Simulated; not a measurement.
# CH4BBrSi: single point in a Gaussian basis, by script

The task is a single point in a Gaussian basis, for CH4BBrSi. SMILES: BrB1C[SiH2]1.

Computed with the Python package of the program. Level of theory: MP2/def2-SVP.

## (1) The system

Bond lengths: Br1–B2 1.934 Å, B2–C3 1.545 Å, B2–Si4 2.085 Å, C3–Si4 1.765 Å, C3–H5 1.127 Å, C3–H6 1.125 Å, Si4–H7 1.456 Å, Si4–H8 1.477 Å. Angles (14 of 15 angles, heavy atoms first): Br1–B2–C3 151.6°, Br1–B2–Si4 152.5°, C3–B2–Si4 55.8°, B2–C3–Si4 77.7°, B2–Si4–C3 46.4°, B2–C3–H5 114.7°, B2–C3–H6 114.9°, Si4–C3–H5 112.1°, Si4–C3–H6 115.4°, B2–Si4–H7 105.5°, B2–Si4–H8 103.6°, C3–Si4–H7 119.9°, C3–Si4–H8 117.1°, H5–C3–H6 116.2°.

No structure file is read: the coordinates are typed or built in the script.

## (2) The script

Input file ch4bbrsi_energy.py:

```python
# -*- coding: utf-8 -*-
"""Single point of CH4BBrSi in a Gaussian basis."""

import dft as az

BASIS_SET = "def2-SVP"
METHOD = "mp2"

GEOMETRY = """
Br   -2.64990    1.15580   -0.62640
B    -0.89510    0.47170   -0.18850
C     0.53100    0.65020    0.37950
Si    0.54070   -1.03860   -0.13390
H     1.21220    1.28970   -0.25080
H     0.58050    0.81660    1.49070
H     0.80660   -1.37290   -1.52560
H    -0.03380   -2.02960    0.79920
"""

geometry = az.Crystal.molecule()
for line in GEOMETRY.strip().splitlines():
    symbol, *xyz = line.split()
    geometry = geometry.atom(symbol, [float(v) for v in xyz])

base = geometry.calculation().basis(gaussian=BASIS_SET).correlation(METHOD)
res = base.run()
report = res.report

print(f"E = {report['free_energy_ev']:.6f} eV = {report['free_energy_ev'] / 27.211386246:.7f} Ha")
print("converged:", report["converged"], " doubts:", report["published_state_doubts"] or "none")

parts = report["correlation"]
for name in ("random_phase", "coupled_cluster", "perturbative"):
    if name in parts:
        print(f"{name:16s} {parts[name]['energy']['hartree']:12.7f} Ha")
if "second_order" in parts:
    pair = parts["second_order"]
    print(f"MP2 same spin {pair['same_spin']['hartree']:.7f} Ha, opposite spin {pair['opposite_spin']['hartree']:.7f} Ha")

field = report["mean_field"]
print("<S^2> =", round(abs(field["state"]["spin_squared"]), 4), " relativity:", field["relativity"])
print("passes:", field["passes"])
if "symmetry" in field:
    print("occupied orbitals by irrep:", field["symmetry"]["occupied"])
```

## (3) The run

Launch:

```
> python ch4bbrsi_energy.py
```

Log:

```text
E = -79627.350905 eV = -2926.2511724 Ha
converged: True  doubts: none
MP2 same spin -0.1465211 Ha, opposite spin -0.4048894 Ha
<S^2> = 0.0  relativity: none
passes: {'evaluations': 13, 'products': 46}
occupied orbitals by irrep: [{'A': 32}, {'A': 32}]
```

Run time: 2.7 s. Hardware: 1 thread of Arm Neoverse V1, shared host; peak memory 0.23 GiB.

Lines on the test bed's own set-up are left out of the output.

A comment line of the script is reworded here; the code is as run.

## (4) What the engine kept of the run

From the engine's report, whether the script printed it or not:

```csv
item,value
SCF cycles in all,15
orbitals (without the frozen core),82
total energy (eV),-79627.35090
```

## (5) The same input on the command line

The engine's input of that run, saved to a file, gives the whole log.

Input file input.yaml:

```yaml
crystal:
  periodic: [false, false, false]
  atoms:
    - { symbol: Br, position_ang: [-2.6499, 1.1558, -0.6264] }
    - { symbol: B, position_ang: [-0.8951, 0.4717, -0.1885] }
    - { symbol: C, position_ang: [0.531, 0.6502, 0.3795] }
    - { symbol: Si, position_ang: [0.5407, -1.0386, -0.1339] }
    - { symbol: H, position_ang: [1.2122, 1.2897, -0.2508] }
    - { symbol: H, position_ang: [0.5805, 0.8166, 1.4907] }
    - { symbol: H, position_ang: [0.8066, -1.3729, -1.5256] }
    - { symbol: H, position_ang: [-0.0338, -2.0296, 0.7992] }
basis:
  gaussian: { orbitals: def2-SVP }
correlation:
  method: mp2
```

Launch:

```
> dft run input.yaml --threads 1 --pin off --max-ram 4096MiB --backend cpu --events-out ev --progress --plain --runs-dir out
```

Log:

```text
Warning: RAYON_NUM_THREADS=1 ignored (pool sized by the plan → 1); use --threads N
Engine: dft, aarch64-unknown-linux-gnu
Functional definition: HF
  exchange = exact_x
  correlation = 0
969 factors; integrals over basis functions are off by at most 1.2e-3 eV
mean field evaluation 1: about -79610.3069 eV, gradient 2.4e1 eV
mean field evaluation 2: about -79610.3318 eV, gradient 2.4e1 eV
mean field evaluation 4: about -79612.2965 eV, gradient 2.9e0 eV
mean field evaluation 8: about -79612.3457 eV, gradient 2.7e-1 eV
mean field -79612.34626072 eV, -2925.6997618950 hartree, gradient 1.4e-6 eV, S^2 0.000000; 0 other end points of the search recorded, 0 dependent functions left out
16 core orbitals not correlated: weight in the atoms' cores, before any rotation towards them, 1.000 or more for the frozen orbitals, at most 0.000 for the correlated occupied ones
reference -79612.34626072 eV, -2925.6997618950 hartree; 16, 16 occupied and 66, 66 virtual orbitals, 969 factors
second order -15.00464418 eV of doubles, -0.00000000 eV of singles
Total energy: -79627.35090490 eV, -2926.2511723982 hartree
```

Run time: 2.2 s. Hardware: 1 thread of Arm Neoverse V1, shared host; peak memory 0.17 GiB.

Script and command line differ by 0.000 meV in the energy.

## (6) Summary of results

| quantity | value |
| --- | --- |
| total energy | -79627.3509 eV |

What this shows: The geometry is a force-field or estimated start, not a minimum of this method, and the basis set is short of its limit.
